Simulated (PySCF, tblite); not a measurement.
# C5H13B: geometry, infrared bands and NMR shifts

Aim: predict the infrared bands and NMR shifts of C5H13B (`BCC(C)(C)C`).

Computed with tblite 0.8.0 and PySCF 2.14.0, with density-fitted response routines of our own, on a single molecule in the gas phase. Atoms are numbered from 0 throughout.

### 1 The starting structure

19 atoms, charge 0, multiplicity 1; geometry from: force field or distance geometry start.

Bonds of the start (Å): B0–C1 1.60, C1–C2 1.55, C2–C3 1.53, C2–C4 1.55, C2–C5 1.54, B0–H6 1.17, B0–H7 1.19, C1–H8 1.11, C1–H9 1.12, C3–H10 1.11, C3–H11 1.12, C3–H12 1.13, C4–H13 1.10, C4–H14 1.12, C4–H15 1.11, C5–H16 1.11, C5–H17 1.11, C5–H18 1.12.

### 2 Optimising the geometry with GFN2-xTB

The job: settings as JSON, then the geometry in Å.

```
{"job": {"kind": "relax", "xc": "GFN2-xTB", "basis": "xTB"}, "charge": 0, "multiplicity": 1}
B      1.841200     1.402400    -0.380300
C      1.262900    -0.087600    -0.294700
C     -0.237400    -0.234100     0.051500
C     -0.595500    -1.725600     0.085900
C     -1.117500     0.436300    -1.031700
C     -0.574500     0.386700     1.423700
H      2.974500     1.582400    -0.632700
H      1.145600     2.349800    -0.202100
H      1.485200    -0.587000    -1.257800
H      1.863500    -0.620800     0.492400
H     -0.387700    -2.217300    -0.886500
H     -1.674600    -1.886500     0.331700
H      0.000100    -2.250300     0.883500
H     -2.191200     0.257700    -0.844100
H     -0.961500     1.545000    -1.062100
H     -0.875200     0.027200    -2.029900
H     -1.631400     0.209600     1.699600
H     -0.407400     1.479600     1.425100
H      0.071200    -0.058300     2.221300
```

On the command line:

```console
> OMP_NUM_THREADS=1 python probes_run.py task.json out
```

One launch serves the whole session: the jobs run in the order shown.

The log of the run:

```text
step      E/eV     max force
  0    -504.94314    1.038
  1    -505.03829    0.490
  2    -505.07681    0.424
  3    -505.08823    0.288
  4    -505.09519    0.117
  5    -505.09729    0.112
  6    -505.10118    0.137
  7    -505.10317    0.099
  8    -505.10435    0.066
  9    -505.10492    0.051
 10    -505.10540    0.045
 11    -505.10573    0.042
 12    -505.10600    0.037
 13    -505.10627    0.044
 14    -505.10666    0.066
 15    -505.10713    0.072
 16    -505.10751    0.047
 17    -505.10774    0.039
 18    -505.10788    0.026
 19    -505.10800    0.037
 20    -505.10811    0.031
 21    -505.10819    0.025
 22    -505.10827    0.024
 23    -505.10838    0.031
 24    -505.10853    0.040
 25    -505.10869    0.032
 26    -505.10878    0.023
 27    -505.10883    0.018
 28    -505.10886    0.016
 29    -505.10891    0.022
 30    -505.10895    0.025
 31    -505.10899    0.016
 32    -505.10900    0.006
```

Relaxation path:

```tsv
step	energy from step 0 (eV)	largest force (eV/Å)
0	0.0000	1.0382
1	-0.0951	0.4896
2	-0.1337	0.4237
3	-0.1451	0.2877
4	-0.1520	0.1171
5	-0.1541	0.1115
6	-0.1580	0.1370
7	-0.1600	0.0990
8	-0.1612	0.0661
9	-0.1618	0.0508
10	-0.1623	0.0451
11	-0.1626	0.0419
12	-0.1629	0.0369
13	-0.1631	0.0438
14	-0.1635	0.0661
15	-0.1640	0.0715
16	-0.1644	0.0471
17	-0.1646	0.0393
18	-0.1647	0.0260
19	-0.1649	0.0369
20	-0.1650	0.0307
21	-0.1650	0.0253
22	-0.1651	0.0237
23	-0.1652	0.0311
24	-0.1654	0.0402
25	-0.1655	0.0322
26	-0.1656	0.0233
27	-0.1657	0.0180
28	-0.1657	0.0164
29	-0.1658	0.0222
30	-0.1658	0.0252
31	-0.1658	0.0156
32	-0.1659	0.0064
```

Distances of close pairs at the start and the end, largest changes first:

```tsv
bond	before (Å)	after (Å)	change (Å)
C3–H12	1.125	1.088	-0.037
C4–H14	1.120	1.086	-0.034
B0–C1	1.601	1.567	-0.033
C5–H18	1.119	1.088	-0.030
C3–H11	1.118	1.088	-0.030
C1–H9	1.125	1.096	-0.028
C3–H10	1.109	1.088	-0.021
B0–H7	1.189	1.169	-0.020
```

The end geometry stands in the next job.

### 3 Harmonic vibrations with GFN2-xTB

The job: settings as JSON, then the geometry in Å.

```
{"job": {"kind": "ir", "xc": "GFN2-xTB", "basis": "xTB"}, "charge": 0, "multiplicity": 1}
B      1.833347     1.405355    -0.379297
C      1.230646    -0.037700    -0.274786
C     -0.260780    -0.228651     0.052709
C     -0.574543    -1.728378     0.091049
C     -1.124717     0.430212    -1.023989
C     -0.582858     0.379170     1.419079
H      2.972420     1.503747    -0.633301
H      1.210227     2.380835    -0.216747
H      1.443839    -0.558280    -1.215925
H      1.816836    -0.591325     0.468198
H     -0.358466    -2.191654    -0.869849
H     -1.625367    -1.894740     0.320192
H      0.022057    -2.227263     0.852477
H     -2.180966     0.270444    -0.816463
H     -0.940598     1.500071    -1.063839
H     -0.900830     0.009414    -2.002395
H     -1.629127     0.218546     1.671662
H     -0.390039     1.448254     1.419927
H      0.029116    -0.078808     2.193837
```

The log of the run:

```text
mode    cm-1     km/mol
  1     110.7      2.46
  2     135.8      1.43
  3     196.6      0.05
  4     225.5      0.19
  5     239.9      0.11
  6     246.4      0.03
  7     316.1      2.34
  8     351.0      0.05
  9     400.2      2.17
 10     409.1      0.19
 11     467.8      0.41
 12     607.7      0.14
 13     725.9      3.23
 14     856.5      4.82
 15     865.0    198.02
 16     937.0      9.36
 17     960.7      0.14
 18     965.1      0.03
 19     967.8      2.02
 20    1015.0      9.69
 21    1022.1     13.25
 22    1042.0      0.40
 23    1101.4     17.99
 24    1206.5     56.35
 25    1215.6     15.08
 26    1276.2     21.78
 27    1287.6     10.26
 28    1319.6     49.92
 29    1408.3      5.24
 30    1409.6      4.92
 31    1428.8      2.03
 32    1445.3     12.66
 33    1493.5      0.00
 34    1496.5      0.05
 35    1498.3      0.17
 36    1508.7      2.80
 37    1512.1      2.05
 38    1516.2      2.64
 39    2633.4    116.23
 40    2662.7    138.94
 41    2912.4     33.89
 42    2943.5     35.36
 43    3018.3      0.53
 44    3020.5      8.41
 45    3021.6     35.32
 46    3025.6     42.29
 47    3029.1     65.13
 48    3029.7     81.78
 49    3033.7     76.79
 50    3050.1      6.16
 51    3054.5     57.03
```

The strongest bands and the atoms that carry them (share of the mass-weighted mode):

```tsv
cm⁻¹	km/mol	atoms
865	198.0	H7 29 %, B0 24 %, H6 23 %, C1 12 %
1206	56.4	H6 28 %, H7 17 %, C2 12 %
2633	116.2	H6 72 %, H7 24 %
2663	138.9	H7 68 %, H6 21 %, B0 11 %
3029	65.1	H16 25 %, H13 23 %, H10 22 %, H12 21 %
3030	81.8	H15 21 %, H18 19 %, H13 19 %, H16 16 %
3034	76.8	H11 34 %, H16 15 %, H13 14 %, H12 13 %
3054	57.0	H14 47 %, H17 44 %
```

### 4 NMR shieldings: PBE0/pcSseg-1

Settings changed since step 3:

```diff
@@ -1,2 +1,2 @@
-{"job": {"kind": "ir", "xc": "GFN2-xTB", "basis": "xTB"}, "charge": 0, "multiplicity": 1}
+{"job": {"kind": "nmr", "xc": "PBE0", "basis": "pcSseg-1"}, "charge": 0, "multiplicity": 1}
 B      1.833347     1.405355    -0.379297
```

Level: GIAO PBE0/pcSseg-1 NMR shielding, non-relativistic, gas phase.

The log of the run:

```text
coarse grid: 14576 points
cycle   1  E = -222.7744558800  dE =  2.994e-01  |g| = 4.609e-01  |ddm| = 3.490e+00
cycle   2  E = -222.7617315587  dE =  1.272e-02  |g| = 5.195e-01  |ddm| = 9.051e-01
cycle   3  E = -222.8334372363  dE = -7.171e-02  |g| = 4.268e-02  |ddm| = 5.210e-01
cycle   4  E = -222.8337677772  dE = -3.305e-04  |g| = 2.317e-02  |ddm| = 6.372e-02
cycle   5  E = -222.8338916291  dE = -1.239e-04  |g| = 2.311e-03  |ddm| = 1.926e-02
cycle   6  E = -222.8338930146  dE = -1.385e-06  |g| = 5.930e-04  |ddm| = 2.768e-03
final grid: 137088 points
cycle   7  E = -222.8713584561  dE = -8.236e-05  |g| = 9.586e-03  |ddm| = 5.442e-02
cycle   8  E = -222.8713503418  dE =  8.114e-06  |g| = 1.112e-02  |ddm| = 1.950e-02
cycle   9  E = -222.8713828299  dE = -3.249e-05  |g| = 8.579e-04  |ddm| = 1.080e-02
cycle  10  E = -222.8713829932  dE = -1.633e-07  |g| = 2.902e-04  |ddm| = 1.137e-03
cycle  11  E = -222.8713830120  dE = -1.882e-08  |g| = 5.132e-05  |ddm| = 2.244e-04
cycle  12  E = -222.8713830127  dE = -6.397e-10  |g| = 1.072e-05  |ddm| = 5.999e-05
converged SCF energy = -222.8713830127

GIAO shielding tensors (ppm)
atom      isotropic    diamagn.    paramagn.     s11        s22        s33       span
  0 B        9.242     192.605    -183.363    -74.780    -29.452    131.958    206.739
  1 C      133.856     251.318    -117.463     94.738    150.960    155.869     61.131
  2 C      155.233     242.444     -87.210    154.009    154.291    157.400      3.391
  3 C      150.495     247.973     -97.477    129.915    136.625    184.946     55.031
  4 C      155.944     248.280     -92.336    138.708    143.997    185.126     46.419
  5 C      155.997     248.272     -92.276    138.723    144.107    185.161     46.439
  6 H       23.681      29.591      -5.910     16.249     27.083     27.713     11.464
  7 H       23.346      30.548      -7.202     13.346     27.372     29.320     15.974
  8 H       29.962      31.995      -2.032     25.376     28.753     35.757     10.381
  9 H       29.980      31.991      -2.010     25.382     28.780     35.778     10.397
 10 H       30.689      31.451      -0.761     27.540     28.051     36.478      8.938
 11 H       30.675      31.360      -0.685     26.903     28.523     36.598      9.696
 12 H       30.689      31.453      -0.764     27.545     28.046     36.475      8.929
 13 H       30.763      31.569      -0.807     27.380     28.296     36.612      9.231
 14 H       30.190      31.817      -1.628     25.937     28.156     36.476     10.540
 15 H       30.995      31.773      -0.778     27.160     28.734     37.093      9.933
 16 H       30.762      31.571      -0.809     27.383     28.298     36.604      9.221
 17 H       30.180      31.813      -1.633     25.924     28.141     36.475     10.551
 18 H       30.996      31.773      -0.777     27.155     28.733     37.099      9.944
```

It took 18 s on 1 thread of Arm Neoverse V2, shared host; peak memory 0.75 GiB.

Shifts follow as δ = σ(reference) − σ, with reference shieldings (ppm) from runs at the same level and on the same kind of geometry: 1H TMS 31.72, 13C TMS 186.9, 11B BF3·OEt2 100.1. The references are single molecules in the gas phase. Atoms listed in one row are averaged.

```tsv
atoms	environment	σ (ppm)	δ (ppm)	δ scaled to CDCl3
C1	sp3 CH2 bonded to B	133.9	53.1	49.9
C3, C4, C5	methyl carbon	154.1	32.8	30.1
C2	quaternary sp3 carbon	155.2	31.7	29.0
H6, H7	hydrogen on a boron bonded to C	23.51	8.20	–
H8, H9	hydrogen on an sp3 CH2 bonded to B	29.97	1.75	1.75
H10, H11, H12, H13, H14 and 4 more	hydrogen on a methyl carbon	30.66	1.06	1.10
B0	boron bonded to C, 2 H	9.2	90.8	–
```

The scaled column applies a straight-line fit of computed shieldings to shifts measured in CDCl3 (root-mean-square error 0.16 ppm for H, 1.9 ppm for C).

Charges from the same density, by scheme (e):

```tsv
atoms	Mulliken	IAO	Hirshfeld	ESP fit
B0	0.17	0.06	0.17	0.41
C1	-0.34	-0.40	-0.14	-0.32
C2	-0.59	0.07	0.03	0.83
C3, C4, C5	-0.15	-0.41	-0.12	-0.59
```

Mayer bond orders: B0–C1 1.03, C1–C2 0.98, C2–C3 1.03, C2–C4 1.01, C2–C5 1.01.

### 5 Outcome

| quantity | value |
| --- | --- |
| strongest single infrared mode (GFN2-xTB) | 865 cm⁻¹, 198 km/mol |
| zero-point energy (GFN2-xTB) | 105.2 kcal/mol |
| 13C shifts against TMS (PBE0/pcSseg-1, means over atoms taken as alike) | 53.1, 32.8, 31.7 ppm |
| 1H shifts against TMS (PBE0/pcSseg-1, means over atoms taken as alike) | 8.20, 1.75, 1.06 ppm |
| 11B shifts against BF3·OEt2 (PBE0/pcSseg-1) | 90.8 ppm |

What this shows: Over 32 steps the energy fell by 0.166 eV; of the close pairs, C3–H12 changed most, 1.125 to 1.088 Å. No mode is imaginary among the 51: a minimum at this level. The strongest single mode, at 865 cm⁻¹, moves mainly H7, B0 and H6. GFN2-xTB is a fitted tight-binding method: band positions and strengths are rough. Its intensities can rank the bands wrongly. At PBE0/pcSseg-1: Shielding is most anisotropic at B0 (span 207 ppm, paramagnetic term -183 ppm).
